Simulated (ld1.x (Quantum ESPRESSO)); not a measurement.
# Pseudopotential generation for Th: ultrasoft, PBE

Aim: build the potential from the settings below, then test how well it stands in for the atom: other configurations, scattering, ghost states and the plane-wave cutoff that it needs.

Method: ld1.x (Quantum ESPRESSO) 7.5, PBE, scalar-relativistic.

## (1) The design

Typed settings, in words:

| Item | Value |
| --- | --- |
| element | thorium (Th, Z = 90) |
| type | ultrasoft |
| frozen core | [Xe] 4f14 5d10 |
| valence charge | 12 |
| reference configuration | 5f0 6s2 6p6 6d1 7s0 7p0 (charge +3) |
| partial waves | 6s (bound): rcut 1.90, rcutus 2.00 bohr; 7s (bound, empty): rcut 1.90, rcutus 2.00 bohr; 6p (bound): rcut 2.60, rcutus 2.90 bohr; 7p (bound, empty): rcut 2.60, rcutus 2.90 bohr; 6d (bound): rcut 2.25, rcutus 3.00 bohr; 6d channel at 1.1 Ry: rcut 2.25, rcutus 3.00 bohr; 5f (bound, empty): rcut 1.05, rcutus 1.40 bohr; 5f channel at -1.35 Ry: rcut 1.05, rcutus 1.40 bohr |
| local potential | all-electron potential smoothed inside 1.25 bohr (lloc = -1) |
| core correction | a·sin(br)/r model core inside 0.70 bohr |
| augmentation charge | PSQ, radius 1.00 bohr |

The nodes and maxima of the atom's own shells, from an earlier all-electron run, set the scale for the radii.

All-electron outer shells of the reference configuration (PBE, scalar-relativistic, ld1.x):

| shell | level (eV) | outermost node (bohr) | outermost maximum (bohr) |
| --- | --- | --- | --- |
| 5p | -213.19 | 0.42 | 0.73 |
| 5d | -113.47 | 0.44 | 0.83 |
| 6s | -68.18 | 0.81 | 1.40 |
| 6p | -45.23 | 0.92 | 1.67 |
| 5f | -25.88 | 0.46 | 1.13 |
| 6d | -22.87 | 1.12 | 2.25 |
| 7s | -21.86 | 1.78 | 3.12 |
| 7p | -16.20 | 2.15 | 3.86 |

## (2) Generating the potential

Contents of Th.in:

```
 &input
   title='Th', zed=90., rel=1, dft='PBE', iswitch=3,
   config='[Rn] 5f0 6d1 7s0 7p0',
   nld=4, rlderiv=3.25, eminld=-7.0, emaxld=5.0, deld=0.02
 /
 &inputp
   pseudotype=3, tm=.true., lloc=-1, rcloc=1.25,
   nlcc=.true., rcore=0.70,
   which_augfun='PSQ', rmatch_augfun=1.00,
   file_pseudopw='Th.UPF', file_wfcaegen='ae.wfc', file_wfcncgen='nc.wfc', file_beta='beta', file_chi='chi', file_wfcusgen='us.wfc'
 /
8
6S  1  0   2.00   0.00  1.90  2.00  0.0
7S  2  0   0.00   0.00  1.90  2.00  0.0
6P  2  1   6.00   0.00  2.60  2.90  0.0
7P  3  1   0.00   0.00  2.60  2.90  0.0
6D  3  2   1.00   0.00  2.25  3.00  0.0
6D  3  2   0.00   1.10  2.25  3.00  0.0
5F  4  3   0.00   0.00  1.05  1.40  0.0
5F  4  3   0.00  -1.35  1.05  1.40  0.0
 &test
   configts(1)='5f0 6s2 6p6 6d1 7s0 7p0'
 /
```

Command:

```
$ ld1.x < Th.in > Th.out
```

Output in Th.out (without the banner and most projector matrices):

```text
     Program LD1 v.7.5
     --------------------------- All-electron run ----------------------------

     Th
     scalar relativistic calculation

     atomic number is 90.00
     dft =PBE   lsd =0 sic =0 latt =0  beta=0.20 tr2=1.0E-14
     Exchange-correlation= PBE
                           (   1   4   3   4   0   0   0)
     mesh =1289 r(mesh) =  99.50325 a.u. xmin = -7.00 dx = 0.01250
     1 Ry =  13.60569312 eV, c = 137.03599908

     n l     nl                  e(Ry)          e(Ha)          e(eV)
     1 0     1S 1( 2.00)     -8091.2184     -4045.6092   -110086.6341
     2 0     2S 1( 2.00)     -1501.7301      -750.8650    -20432.0785
     2 1     2P 1( 6.00)     -1256.2988      -628.1494    -17092.8161
     3 0     3S 1( 2.00)      -377.6354      -188.8177     -5137.9913
     3 1     3P 1( 6.00)      -309.1464      -154.5732     -4206.1505
     4 0     4S 1( 2.00)       -96.2019       -48.1009     -1308.8933
     4 1     4P 1( 6.00)       -73.8207       -36.9104     -1004.3821
     3 2     3D 1(10.00)      -247.9001      -123.9501     -3372.8529
     5 0     5S 1( 2.00)       -22.4850       -11.2425      -305.9235
     5 1     5P 1( 6.00)       -15.6695        -7.8347      -213.1941
     4 2     4D 1(10.00)       -50.6685       -25.3342      -689.3797
     6 0     6S 1( 2.00)        -5.0112        -2.5056       -68.1802
     5 2     5D 1(10.00)        -8.3401        -4.1701      -113.4730
     4 3     4F 1(14.00)       -25.8817       -12.9409      -352.1387
     6 1     6P 1( 6.00)        -3.3240        -1.6620       -45.2258
     5 3     5F 1( 0.00)        -1.9025        -0.9513       -25.8850
     6 2     6D 1( 1.00)        -1.6812        -0.8406       -22.8738
     7 0     7S 1( 0.00)        -1.6070        -0.8035       -21.8644
     7 1     7P 1( 0.00)        -1.1908        -0.5954       -16.2018

     final scf error:  6.9E-15 reached in  27 iterations

     Etot =  -52892.448702 Ry,  -26446.224351 Ha, -719638.425564 eV

     Ekin =   61729.416503 Ry,   30864.708251 Ha,  839871.497599 eV
     Encl = -133317.461928 Ry,  -66658.730964 Ha,-1813876.474932 eV
     Eh   =   19601.229609 Ry,    9800.614804 Ha,  266688.314890 eV
     Exc  =    -905.632885 Ry,    -452.816443 Ha,  -12321.763121 eV

     normalization and overlap integrals

     s(1S/1S) =  1.000000  <r> =   0.0141  <r2> =    0.0003  r(max) =   0.0084
     s(2S/2S) =  1.000000  <r> =   0.0592  <r2> =    0.0042  r(max) =   0.0498
     s(2P/2P) =  1.000000  <r> =   0.0549  <r2> =    0.0037  r(max) =   0.0423
     s(3S/3S) =  1.000000  <r> =   0.1527  <r2> =    0.0267  r(max) =   0.1405
     s(3P/3P) =  1.000000  <r> =   0.1565  <r2> =    0.0284  r(max) =   0.1441
     s(4S/4S) =  1.000000  <r> =   0.3316  <r2> =    0.1240  r(max) =   0.3167
     s(4P/4P) =  1.000000  <r> =   0.3565  <r2> =    0.1442  r(max) =   0.3371
     s(3D/3D) =  1.000000  <r> =   0.1422  <r2> =    0.0236  r(max) =   0.1165
     s(5S/5S) =  1.000000  <r> =   0.6971  <r2> =    0.5428  r(max) =   0.6621
     s(5P/5P) =  1.000000  <r> =   0.7846  <r2> =    0.6905  r(max) =   0.7318
     s(4D/4D) =  1.000000  <r> =   0.3707  <r2> =    0.1581  r(max) =   0.3371
     s(6S/6S) =  1.000000  <r> =   1.5255  <r2> =    2.5925  r(max) =   1.4017
     s(5D/5D) =  1.000000  <r> =   0.9280  <r2> =    0.9778  r(max) =   0.8292
     s(4F/4F) =  1.000000  <r> =   0.3702  <r2> =    0.1610  r(max) =   0.2975
     s(6P/6P) =  1.000000  <r> =   1.8371  <r2> =    3.7715  r(max) =   1.6698
     s(5F/5F) =  1.000000  <r> =   1.4992  <r2> =    2.7028  r(max) =   1.1334
     s(6D/6D) =  1.000000  <r> =   2.5774  <r2> =    7.4953  r(max) =   2.2540
     s(7S/7S) =  1.000000  <r> =   3.3471  <r2> =   12.4169  r(max) =   3.1196
     s(7P/7P) =  1.000000  <r> =   4.0733  <r2> =   18.3795  r(max) =   3.8582

     ------------------------ End of All-electron run ------------------------

     --------------------- Generating US pseudopotential ---------------------

      Generating local potential from pseudized AE potential:
      Matching radius rcloc =   1.2500

      Local pseudo, rcloc= 1.253 Estimated cut-off energy=    15.38 Ry

      Computing core charge for nlcc:

       r > 0.70 : true rho core
       r < 0.70 : rho core = a sin(br)/r    a=  59.09  b=   3.08

      Integrated core pseudo-charge :  26.09
      Wfc-us  6S rcutus= 2.014  Estimated cut-off energy=    13.02 Ry
      Wfc-us  7S rcutus= 2.014  Estimated cut-off energy=    24.11 Ry
      Wfc-us  6P rcutus= 2.931  Estimated cut-off energy=    10.16 Ry
      Wfc-us  7P rcutus= 2.931  Estimated cut-off energy=    18.98 Ry
      Wfc-us  6D rcutus= 3.005  Estimated cut-off energy=    12.93 Ry
      Wfc-us  6D rcutus= 3.005  Estimated cut-off energy=    24.14 Ry
      Wfc-us  5F rcutus= 1.384  Estimated cut-off energy=    80.66 Ry
      Wfc-us  5F rcutus= 1.384  Estimated cut-off energy=    82.18 Ry

     Q pseudized with Bessel functions
     Expected ecutrho=     580.3949 due to l1=  3   l2=  3

     ------------------- End of pseudopotential generation -------------------

     [... the all-electron block is printed once more ...]


     Computing logarithmic derivative in   3.25913
     Computing logarithmic derivative in   3.25913
     Computing the partial wave expansion
     R is outside the sphere for l=    0 j= 0.00
     R is outside the sphere for l=    0 j= 0.00
     R is outside the sphere for l=    1 j= 0.00
     R is outside the sphere for l=    1 j= 0.00
     R is outside the sphere for l=    2 j= 0.00
     R is outside the sphere for l=    2 j= 0.00
     R is outside the sphere for l=    3 j= 0.00
     R is outside the sphere for l=    3 j= 0.00

     ---------------------- Testing the pseudopotential ----------------------

     Th
     scalar relativistic calculation

     atomic number is 90.00   valence charge is 12.00
     dft =PBE   lsd =0 sic =0 latt =0  beta=0.20 tr2=1.0E-14
     mesh =1289 r(mesh) =  99.50325 xmin = -7.00 dx = 0.01250

     n l     nl             e AE (Ry)        e PS (Ry)    De AE-PS (Ry)
     4 3     5F   1( 0.00)       -1.90252       -1.90249       -0.00002
     1 0     6S   1( 2.00)       -5.01115       -5.01115       -0.00000
     2 1     6P   1( 6.00)       -3.32403       -3.32403       -0.00000
     3 2     6D   1( 1.00)       -1.68119       -1.68119        0.00000
     2 0     7S   1( 0.00)       -1.60700       -1.60700       -0.00001
     3 1     7P   1( 0.00)       -1.19081       -1.19081       -0.00000

     eps = 8.1E-16  iter =  3

     Etot =  -52892.448702 Ry,  -26446.224351 Ha, -719638.425564 eV
     Etotps =  -138.623789 Ry,     -69.311895 Ha,   -1886.072736 eV

     Ekin =      18.031502 Ry,       9.015751 Ha,     245.331089 eV
     Encl =    -145.983905 Ry,     -72.991953 Ha,   -1986.212216 eV
     Ehrt =      39.742292 Ry,      19.871146 Ha,     540.721429 eV
     Ecxc =     -80.091510 Ry,     -40.045755 Ha,   -1089.700506 eV
     (Ecc =     -68.884294 Ry,     -34.442147 Ha,    -937.218563 eV)
     Epseu=      29.677831 Ry,      14.838916 Ha,     403.787467 eV

     ---------------------- End of pseudopotential test ----------------------
```

It took 2.9 s on 1 thread of Neoverse-V1, shared host. (Generation and the later configuration tests together.)

All-electron and pseudo partial waves u(r) = r·R(r), from the program's wave files:

| r (bohr) | 5f AE | 5f PS | 7p AE | 7p PS |
| --- | --- | --- | --- | --- |
| 0.150 | -0.2807 | 0.0023 | -0.0556 | 0.0317 |
| 0.300 | -0.3693 | 0.0330 | 0.1354 | 0.1215 |
| 0.450 | -0.0276 | 0.1372 | -0.0789 | 0.2551 |
| 0.600 | 0.3560 | 0.3287 | -0.2099 | 0.4110 |
| 0.750 | 0.6326 | 0.5614 | -0.1507 | 0.5649 |
| 0.900 | 0.7888 | 0.7548 | 0.0027 | 0.6931 |
| 1.050 | 0.8536 | 0.8534 | 0.1592 | 0.7769 |
| 1.200 | 0.8591 | 0.8630 | 0.2723 | 0.8046 |
| 1.350 | 0.8293 | 0.8294 | 0.3290 | 0.7739 |
| 1.500 | 0.7798 | 0.7798 | 0.3326 | 0.6900 |
| 1.650 | 0.7201 | 0.7201 | 0.2936 | 0.5655 |
| 1.800 | 0.6562 | 0.6562 | 0.2238 | 0.4159 |
| 1.950 | 0.5919 | 0.5919 | 0.1347 | 0.2577 |
| 2.100 | 0.5297 | 0.5297 | 0.0358 | 0.1048 |
| 2.250 | 0.4710 | 0.4710 | -0.0655 | -0.0335 |
| 2.400 | 0.4167 | 0.4167 | -0.1635 | -0.1526 |
| 2.550 | 0.3671 | 0.3671 | -0.2545 | -0.2525 |
| 2.700 | 0.3223 | 0.3223 | -0.3360 | -0.3361 |
| 2.850 | 0.2822 | 0.2822 | -0.4068 | -0.4068 |
| 3.000 | 0.2464 | 0.2464 | -0.4662 | -0.4662 |
| 3.150 | 0.2148 | 0.2148 | -0.5142 | -0.5142 |
| 3.300 | 0.1869 | 0.1869 | -0.5512 | -0.5512 |
| 3.450 | 0.1623 | 0.1623 | -0.5780 | -0.5780 |
| 3.600 | 0.1407 | 0.1407 | -0.5952 | -0.5952 |
| 3.750 | 0.1218 | 0.1218 | -0.6038 | -0.6038 |
| 3.900 | 0.1053 | 0.1053 | -0.6049 | -0.6049 |

## (3) Transferability test

Contents of Th.test.in:

```
 &input
   title='Th', zed=90., rel=1, dft='PBE', iswitch=2,
   config='[Rn] 5f0 6d1 7s0 7p0'
 /
 &test
   file_pseudo='Th.UPF', nconf=8,
   configts(1)='5f0 6s2 6p6 6d1 7s0 7p0',
   configts(2)='5f0 6s2 6p6 6d2 7s2 7p0',
   configts(3)='5f0 6s2 6p6 6d2 7s1 7p0',
   configts(4)='5f0 6s2 6p6 6d2 7s0 7p0',
   configts(5)='5f0 6s2 6p6 6d2 7s1 7p1',
   configts(6)='5f0 6s2 6p6 6d2.5 7s1.5 7p0',
   configts(7)='5f0 6s2 6p5 6d2 7s2 7p0',
   configts(8)='5f0 6s2 6p6 6d1 7s2 7p0'
 /
```

Command:

```
$ ld1.x < Th.test.in > Th.test.out
```

Th.test.out, the pseudopotential blocks:

```text
     ---------------------- Testing the pseudopotential ----------------------

     Th
     scalar relativistic calculation

     atomic number is 90.00   valence charge is 12.00
     dft =PBE   lsd =0 sic =0 latt =0  beta=0.20 tr2=1.0E-14
     mesh =1289 r(mesh) =  99.50325 xmin = -7.00 dx = 0.01250

     n l     nl             e AE (Ry)        e PS (Ry)    De AE-PS (Ry)
     4 3     5F   1( 0.00)       -1.90252       -1.90249       -0.00002
     1 0     6S   1( 2.00)       -5.01115       -5.01115       -0.00000
     2 1     6P   1( 6.00)       -3.32403       -3.32403       -0.00000
     3 2     6D   1( 1.00)       -1.68119       -1.68119        0.00000
     2 0     7S   1( 0.00)       -1.60700       -1.60700       -0.00001
     3 1     7P   1( 0.00)       -1.19081       -1.19081       -0.00000

     eps = 8.1E-16  iter =  3

     Etot =  -52892.448702 Ry,  -26446.224351 Ha, -719638.425563 eV
     Etotps =  -138.623789 Ry,     -69.311895 Ha,   -1886.072736 eV

     Ekin =      18.031502 Ry,       9.015751 Ha,     245.331089 eV
     Encl =    -145.983905 Ry,     -72.991953 Ha,   -1986.212216 eV
     Ehrt =      39.742292 Ry,      19.871146 Ha,     540.721429 eV
     Ecxc =     -80.091510 Ry,     -40.045755 Ha,   -1089.700506 eV
     (Ecc =     -68.884294 Ry,     -34.442147 Ha,    -937.218563 eV)
     Epseu=      29.677831 Ry,      14.838916 Ha,     403.787467 eV

     ---------------------- End of pseudopotential test ----------------------

     ---------------------- Testing the pseudopotential ----------------------

     Th
     [...]
     n l     nl             e AE (Ry)        e PS (Ry)    De AE-PS (Ry)
     4 3     5F   1( 0.00)       -0.27963       -0.26221       -0.01742  !
     1 0     6S   1( 2.00)       -3.37263       -3.34158       -0.03105  !
     2 1     6P   1( 6.00)       -1.71462       -1.70014       -0.01447  !
     3 2     6D   1( 2.00)       -0.22669       -0.22141       -0.00528  !
     2 0     7S   1( 2.00)       -0.32436       -0.32374       -0.00062
     3 1     7P   1( 0.00)       -0.09174       -0.09174        0.00000

     eps = 1.6E-15  iter = 14

     Etot =  -52895.233354 Ry,  -26447.616677 Ha, -719676.312686 eV
     Etotps =  -141.400772 Ry,     -70.700386 Ha,   -1923.855513 eV
     dEtot_ae =      -2.784652 Ry
     dEtot_ps =      -2.776983 Ry,   Delta E=      -0.007669 Ry

     [...]
     ---------------------- End of pseudopotential test ----------------------

     ---------------------- Testing the pseudopotential ----------------------

     Th
     [...]
     n l     nl             e AE (Ry)        e PS (Ry)    De AE-PS (Ry)
     4 3     5F   1( 0.00)       -0.71913       -0.69918       -0.01995  !
     1 0     6S   1( 2.00)       -3.81465       -3.78357       -0.03108  !
     2 1     6P   1( 6.00)       -2.15573       -2.13962       -0.01612  !
     3 2     6D   1( 2.00)       -0.63586       -0.62864       -0.00722  !
     2 0     7S   1( 1.00)       -0.69505       -0.69257       -0.00248
     3 1     7P   1( 0.00)       -0.40335       -0.40210       -0.00125

     eps = 8.8E-15  iter = 14

     Etot =  -52894.727230 Ry,  -26447.363615 Ha, -719669.426515 eV
     Etotps =  -140.896057 Ry,     -70.448028 Ha,   -1916.988507 eV
     dEtot_ae =      -2.278528 Ry
     dEtot_ps =      -2.272267 Ry,   Delta E=      -0.006261 Ry

     [...]
     ---------------------- End of pseudopotential test ----------------------

     ---------------------- Testing the pseudopotential ----------------------

     Th
     [...]
     n l     nl             e AE (Ry)        e PS (Ry)    De AE-PS (Ry)
     4 3     5F   1( 0.00)       -1.22170       -1.20367       -0.01804  !
     1 0     6S   1( 2.00)       -4.32149       -4.29710       -0.02439  !
     2 1     6P   1( 6.00)       -2.65779       -2.64391       -0.01387  !
     3 2     6D   1( 2.00)       -1.09477       -1.08782       -0.00694  !
     2 0     7S   1( 0.00)       -1.10208       -1.09863       -0.00345
     3 1     7P   1( 0.00)       -0.75482       -0.75280       -0.00202

     eps = 7.1E-15  iter = 15

     Etot =  -52893.831816 Ry,  -26446.915908 Ha, -719657.243785 eV
     Etotps =  -140.003480 Ry,     -70.001740 Ha,   -1904.844384 eV
     dEtot_ae =      -1.383114 Ry
     dEtot_ps =      -1.379691 Ry,   Delta E=      -0.003423 Ry

     [...]
     ---------------------- End of pseudopotential test ----------------------

     ---------------------- Testing the pseudopotential ----------------------

     Th
     [...]
     n l     nl             e AE (Ry)        e PS (Ry)    De AE-PS (Ry)
     4 3     5F   1( 0.00)       -0.37478       -0.35617       -0.01860  !
     1 0     6S   1( 2.00)       -3.47034       -3.44145       -0.02889  !
     2 1     6P   1( 6.00)       -1.81067       -1.79603       -0.01464  !
     3 2     6D   1( 2.00)       -0.30210       -0.29637       -0.00573  !
     2 0     7S   1( 1.00)       -0.38284       -0.38162       -0.00123
     3 1     7P   1( 1.00)       -0.13660       -0.13619       -0.00041

     eps = 8.3E-15  iter = 18

     Etot =  -52894.993926 Ry,  -26447.496963 Ha, -719673.055095 eV
     Etotps =  -141.162020 Ry,     -70.581010 Ha,   -1920.607124 eV
     dEtot_ae =      -2.545224 Ry
     dEtot_ps =      -2.538231 Ry,   Delta E=      -0.006993 Ry

     [...]
     ---------------------- End of pseudopotential test ----------------------

     ---------------------- Testing the pseudopotential ----------------------

     Th
     [...]
     n l     nl             e AE (Ry)        e PS (Ry)    De AE-PS (Ry)
     4 3     5F   1( 0.00)       -0.24255       -0.22005       -0.02250  !
     1 0     6S   1( 2.00)       -3.33311       -3.29617       -0.03695  !
     2 1     6P   1( 6.00)       -1.67947       -1.66215       -0.01732  !
     3 2     6D   1( 2.50)       -0.20503       -0.19927       -0.00577  !
     2 0     7S   1( 1.50)       -0.30962       -0.30948       -0.00014
     3 1     7P   1( 0.00)       -0.08520       -0.08569        0.00048

     eps = 4.3E-15  iter = 22

     Etot =  -52895.182904 Ry,  -26447.591452 Ha, -719675.626270 eV
     Etotps =  -141.347613 Ry,     -70.673807 Ha,   -1923.132249 eV
     dEtot_ae =      -2.734201 Ry
     dEtot_ps =      -2.723824 Ry,   Delta E=      -0.010378 Ry

     [...]
     ---------------------- End of pseudopotential test ----------------------
```

2 tests gave no usable energy difference (5f0 6s2 6p5 6d2 7s2 7p0; 5f0 6s2 6p6 6d1 7s2 7p0); the test run stopped with "negative rho".

Energies count from the reference configuration 5f0 6s2 6p6 6d1 7s0 7p0; the error is all-electron less pseudo.

```csv
valence configuration,charge,ΔE all-electron (eV),error AE − PS (meV)
5f0 6s2 6p6 6d2 7s2 7p0,0,-37.887,-104
5f0 6s2 6p6 6d2 7s1 7p0,+1,-31.001,-85
5f0 6s2 6p6 6d2 7s0 7p0,+2,-18.818,-47
5f0 6s2 6p6 6d2 7s1 7p1,0,-34.630,-95
5f0 6s2 6p6 6d2.5 7s1.5 7p0,0,-37.201,-141
```

## (4) Scattering by logarithmic derivatives

Taken from the files of the generation run. The phase is arctan(r·u′/u) with u = r·R, unwrapped, with energies in Ry. A pole is an energy at which the radial function vanishes at the test radius. The pseudo phase is shifted by a multiple of π to meet the all-electron one at the reference energy. Levels narrower than the energy grid can be missing from the poles. Left out: p, d, where the overlap operator is not positive , so their phases aren't trusted. The last column is the largest difference on the grid between −1 and +1 Ry.

| channel | radius (bohr) | reference (Ry) | poles AE | poles PS | window around the reference with phases within 0.05 rad (Ry) | largest difference near zero (rad) |
| --- | --- | --- | --- | --- | --- | --- |
| s | 3.26 | -1.61 | -4.98, 0.31 | -4.98, 0.30 | below 2.5 | 0.002 |
| f | 3.26 | -1.90 | -1.82, 1.75 | -1.82, 1.74, 4.90 | below 3.5 | 0.003 |

Phases (rad) along the scan:

| E (Ry) | f AE | f PS | s AE | s PS |
| --- | --- | --- | --- | --- |
| -7.00 | 1.444 | 1.444 | 1.426 | 1.426 |
| -6.48 | 1.438 | 1.438 | 1.415 | 1.415 |
| -5.96 | 1.431 | 1.431 | 1.400 | 1.400 |
| -5.44 | 1.423 | 1.423 | 1.370 | 1.370 |
| -4.92 | 1.413 | 1.413 | -1.655 | -1.655 |
| -4.40 | 1.401 | 1.401 | -1.756 | -1.756 |
| -3.88 | 1.385 | 1.385 | -1.794 | -1.794 |
| -3.36 | 1.362 | 1.362 | -1.841 | -1.841 |
| -2.84 | 1.326 | 1.326 | -1.921 | -1.921 |
| -2.32 | 1.236 | 1.236 | -2.102 | -2.102 |
| -1.80 | -1.610 | -1.610 | -2.784 | -2.784 |
| -1.28 | -1.863 | -1.863 | -4.136 | -4.136 |
| -0.76 | -2.061 | -2.062 | -4.510 | -4.510 |
| -0.24 | -2.754 | -2.756 | -4.639 | -4.639 |
| 0.28 | -4.152 | -4.154 | -4.710 | -4.710 |
| 0.80 | -4.521 | -4.522 | -4.761 | -4.763 |
| 1.32 | -4.650 | -4.651 | -4.810 | -4.814 |
| 1.84 | -4.724 | -4.726 | -4.867 | -4.877 |
| 2.36 | -4.784 | -4.787 | -4.957 | -4.986 |
| 2.88 | -4.852 | -4.859 | -5.157 | -5.305 |
| 3.40 | -4.960 | -4.990 | -5.989 | -6.850 |
| 3.92 | -5.257 | -5.557 | -7.290 | -7.551 |
| 4.44 | -6.743 | -7.489 | -7.594 | -7.713 |
| 4.96 | -7.516 | -7.904 | -7.702 | -7.788 |

## (5) Plane-wave convergence, by spherical Bessel functions

A separate test, outside the generator: the pseudo-atom's Hamiltonian at the reference potential is diagonalised in spherical Bessel functions j_l(qr) that vanish at 20 bohr, with q² up to the cutoff.

No cutoffs are read. The overlap operator is not positive in p, d (lowest eigenvalue -0.294), so the test is not defined there. Ghost test: ghost state, bound below the all-electron valence or empty levels of the same l: s at -492.4 eV (p, d not tested).

## (6) Outcome

```
                                                quantity                                                         value
                                                 cutoffs                                                not determined
                                            bound ghosts                                               s at -492.45 eV
                            largest test error (AE − PS)  -141 meV, for 5f0 6s2 6p6 6d2.5 7s1.5 7p0 (2 tests unsolved)
largest phase difference near zero energy, channels read                                                     0.003 rad
         lowest eigenvalue of the overlap (Bessel basis)                                                    -0.294 (p)
               density cutoff estimated by the generator                                                        580 Ry
```

A bound ghost (s) makes it unfit for use: electrons can fall into a state that the atom doesn't have. The overlap operator is not positive definite in p, d, so a plane-wave run would break down once the basis is large enough. By total energies transferability is poor: the largest error is 141 meV on 37.2 eV, for 5f0 6s2 6p6 6d2.5 7s1.5 7p0. The test run broke off, so later configurations gave nothing; the verdict rests on few tests. No cutoffs are read. Near zero energy the phases of the channels with partial waves that could be evaluated agree within 0.003 rad. These are tests on the free atom; a crystal test is still owed.
